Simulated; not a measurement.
## C2H7FGe, SMILES [CH3][GeH2][CH2]F: an atomisation energy

Run with an electronic-structure code, Python API.

Contents of `c2h7fge.xyz`:
```text
11

C     0.09420    1.53650   -0.32180
Ge    0.23850   -0.32470   -0.67910
C    -0.36270   -1.32180    0.87300
F     0.53060   -0.96580    1.96490
H    -1.01530    1.80130   -0.13010
H     0.67330    1.88170    0.53430
H     0.39570    2.15610   -1.22320
H    -0.59580   -0.70170   -1.89970
H     1.73210   -0.62430   -0.93940
H    -0.22480   -2.40850    0.71140
H    -1.40060   -1.08590    1.13040
```

`c2h7fge_tae.py`:
```python
"""Atomisation energy of C2H7FGe at the given geometry."""

from collections import Counter

import dft as az


def total_energy(molecule, charge=0, unpaired=0):
    calc = molecule.calculation().basis(gaussian="def2-SVP").functional("hf")
    if charge:
        calc = calc.charge(charge)
    if unpaired:
        calc = calc.spin("collinear", total=unpaired)
    report = calc.run(threads=1, pin="off").report
    if report["published_state_doubts"]:
        print("  doubts:", report["published_state_doubts"])
    return report["free_energy_ev"]

molecule = az.Crystal.molecule_from_extxyz("c2h7fge.xyz")

# Hund ground states
unpaired = {"C": 2, "Ge": 2, "F": 1, "H": 1}
counts = Counter(site.symbol for site in molecule.cartesian_sites)
atom_energy = {s: total_energy(az.Crystal.molecule().atom(s, (0, 0, 0)), 0, unpaired[s]) for s in counts}
whole = total_energy(molecule, 0, 0)
for s, e in atom_energy.items():
    print(f"{s:2s} x{counts[s]}  {e:14.5f} eV")
print(f"C2H7FGe: {whole:.5f} eV")
split = sum(counts[s] * e for s, e in atom_energy.items()) - whole
print(f"atomisation energy (no zero-point term): {23.060548 * split:.1f} kcal/mol, {split / sum(counts.values()):.3f} eV an atom")
```

`python c2h7fge_tae.py` gives:
```text
C  x2     -1024.37889 eV
Ge x1    -56465.20607 eV
F  x1     -2701.65667 eV
H  x7       -13.58606 eV
C2H7FGe: -61339.56557 eV
atomisation energy (no zero-point term): 665.1 kcal/mol, 2.622 eV an atom
```

665.1 kcal/mol from the electronic energies, without the zero-point term.

What to keep in mind:
- Total energies depend on the basis set; only differences at equal settings carry meaning.
- The geometry is a force-field or estimated start, not a minimum of this method, and the basis set is short of its limit. All parts are taken at fixed geometry, without zero-point energy.
- Hartree-Fock leaves correlation out, so bond, atomisation and ionisation energies come out well too low.
- Hardware and time: 2.1 s on 1 thread of INTEL(R) XEON(R) PLATINUM 8581C CPU @ 2.10GHz (Emerald Rapids), on a shared host, peak memory 0.27 GiB.
